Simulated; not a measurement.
# Y2Pt: what a guessed cell relaxes into, part 3 of 3

Aim: relax a trial structure of Y2Pt and see where it ends.

DFT PBE, scalar-relativistic, plane waves, PAW. Earlier steps stand in the parts before.

### Step 4. Full relaxation

The end of the coarse run is the new start.

Contents of input.yaml:

```yaml
crystal:
  lattice:
    - [5.1238079921, 2.626e-07, 0.0]
    - [-2.5619042234, 4.437347754, 0.0]
    - [0.0, 0.0, 23.8]
  atoms:
    - { symbol: "Y", position: [0.3333333333, 0.6666666667, 0.2941176471] }
    - { symbol: "Y", position: [0.6666666667, 0.3333333333, 0.2941176471] }
    - { symbol: Pt, position: [0.0, 0.0, 0.2941176471] }
  periodic: [true, true, false]
basis:
  ecutwfc: 420
kpoints:
  mp_grid: { grid: [12, 12, 1] }
hamiltonian:
  xc: pbe
scf:
  occupations: { method: gaussian, width: 0.1 }
output:
  forces: true
  stress: true
  eigenvalues: true
  write_density: true
  write_potential: true
  elf: true
  volumetric_format: npy
relax:
  adjacent_minimum: "off"
  f_tol: 0.01
  max_steps: 80
  cell: { stress_2d_tol: 0.02 }
```

Launch:

```sh
$ dft run input.yaml --threads 1 --pin off --max-ram 2048MiB --backend cpu --events-out ev --progress --plain --runs-dir out
```

Standard output, shortened:

```text
Warning: RAYON_NUM_THREADS=1 ignored (pool sized by the plan → 1); use --threads N
[...]
Pseudopotentials: kind: paw
Pseudopotential: Y, paw, valence charge 11, recommended cutoff 420 eV (normal), Y.paw
Pseudopotential: Pt, paw, valence charge 18, recommended cutoff 420 eV (normal), Pt.paw
Functional definition: PBE
[...]
Crystal: 3 atoms, lattice volume = 541.120 Å³
[...]
  F+E_penalty+E_count = -20218.58336986 eV   max|allowed force component| = 1.974e-16 eV/Å   (the final SCF, on the basis selected at the relaxed cell)
  cell:  # Å, volume = 542.9265 Å³
    - [5.132355465205499, 2.629985842608099e-7, 0.0]
    - [-2.566177960366204, 4.44475008262057, 0.0]
    - [0.0, 0.0, 23.8]
  atoms:
    - { symbol: Y, position: [0.33333333333333326, 0.6666666666666665, 0.2941176471] }
    - { symbol: Y, position: [0.6666666666666666, 0.33333333333333326, 0.2941176471] }
    - { symbol: Pt, position: [-1.550008514797475e-35, 2.411263544130273e-36, 0.2941176471] }
```

It took 31 s on 1 thread of Intel Xeon 6975P-C (Granite Rapids), shared host; peak memory 0.74 GiB.

Step by step:

```tsv
step	energy from step 1 (eV/cell)	largest force component (eV/Å)	area (Å²)
1	0.0000	0.0000	22.736
2	-0.0003	0.0000	22.812
3	-0.0003	0.0000	22.812
```

Step 1 is the start. The plane-wave basis is chosen anew at step 3, where the geometry repeats and the energy can jump.

```tsv
	before	after
a (Å)	5.124	5.132
b (Å)	5.124	5.132
γ (°)	120.0	120.0
area (Å²/atom)	7.58	7.60
thickness between outermost nuclei (Å)	0.00	0.00
shortest distance (Å)	2.958	2.963
layer group	p6/mmm (No. 80)	p6/mmm (No. 80)
```

Density in a lattice plane of the grid's cell (edges 5.13 and 5.13 Å, at 0.294 of the third edge), which holds Y and Pt.

Ten even steps from ' ' (0.17 e/Å³) to '@' (12.08 e/Å³):
```
%%**==..                                ::==##%%
++--..                                  ::==++**
::..                                    ..::--::
                ..::::....                ....  
            ..::::::::::..                      
          ..::::::::::::..                      
          ::::::::::::..                        
        ..::::::::::..                          
        ....::::....                            
          ......                  ......        
                              ....::::....      
                            ..::::::::::..      
                          ..::::::::::::        
                        ..::::::::::::..        
                        ..::::::::::..          
    ....                ....::::..              
::::--::..                                    ..
++**++==::                                  ..--
%%%%##==::                                ..==**
@@@@**--..                              ..--**@@
```
Columns run along the first of these edges and rows up along the second, over one cell in 24 and 20 even steps from the bottom left corner. Atoms in the plane (fractional): Y at (0.33, 0.67), Y at (0.67, 0.33), Pt at (1.00, 0.00).

ELF in the same plane.

Ten even steps from '0' (0.09) to '9' (0.84):
```
776533331100001233335777
764333211234311123335677
543321135888731123334566
333211479999851123333443
332125898899951133333333
431158975689841134333333
211389854799721222222223
101699878997300111111111
002699999973000123443210
001578987520002578987510
001234432100037999999620
111111111100379987899610
232222222212799745898311
433333343114898657985113
333333333115999889852123
334433332115899997411233
566543332113788853112334
777653332111343211233346
777753333210000113333567
777643343100000134334677
```
Columns run along the first of these edges and rows up along the second, over one cell in 24 and 20 even steps from the bottom left corner. Atoms in the plane (fractional): Y at (0.33, 0.67), Y at (0.67, 0.33), Pt at (1.00, 0.00).

Both are smooth fields of the valence electrons: close to the nuclei they are not physical.

The highest ELF values outside the cores: 0.53 outside the outer layer, 2.0 Å from Pt.

### Step 5. Outcome

This closing draws on all 3 parts. Changes of volume or cell count from the first structure of part 1.

```
                              quantity                                 value
symmetry at the end (tolerance 0.05 Å)           layer group p6/mmm (No. 80)
                          relaxed cell  a = 5.132 Å, b = 5.132 Å, γ = 120.0°
                                  area                          7.60 Å²/atom
    thickness between outermost nuclei                                0.00 Å
              energy over the elements                         +0.60 eV/atom
                       gap on the mesh                          none (metal)
```

**Reading.** The layer group p6/mmm (No. 80) is kept, and the area per atom shrinks by 17.0 % from the first guess. With a positive formation energy it can't be a ground state. No finished test with a distortion of lower symmetry is shown, so the end may be a saddle point. The runs treat Pt without spin-orbit coupling. The last relaxation has no spin, and with this many d or unpaired electrons a magnetic state may lie lower.
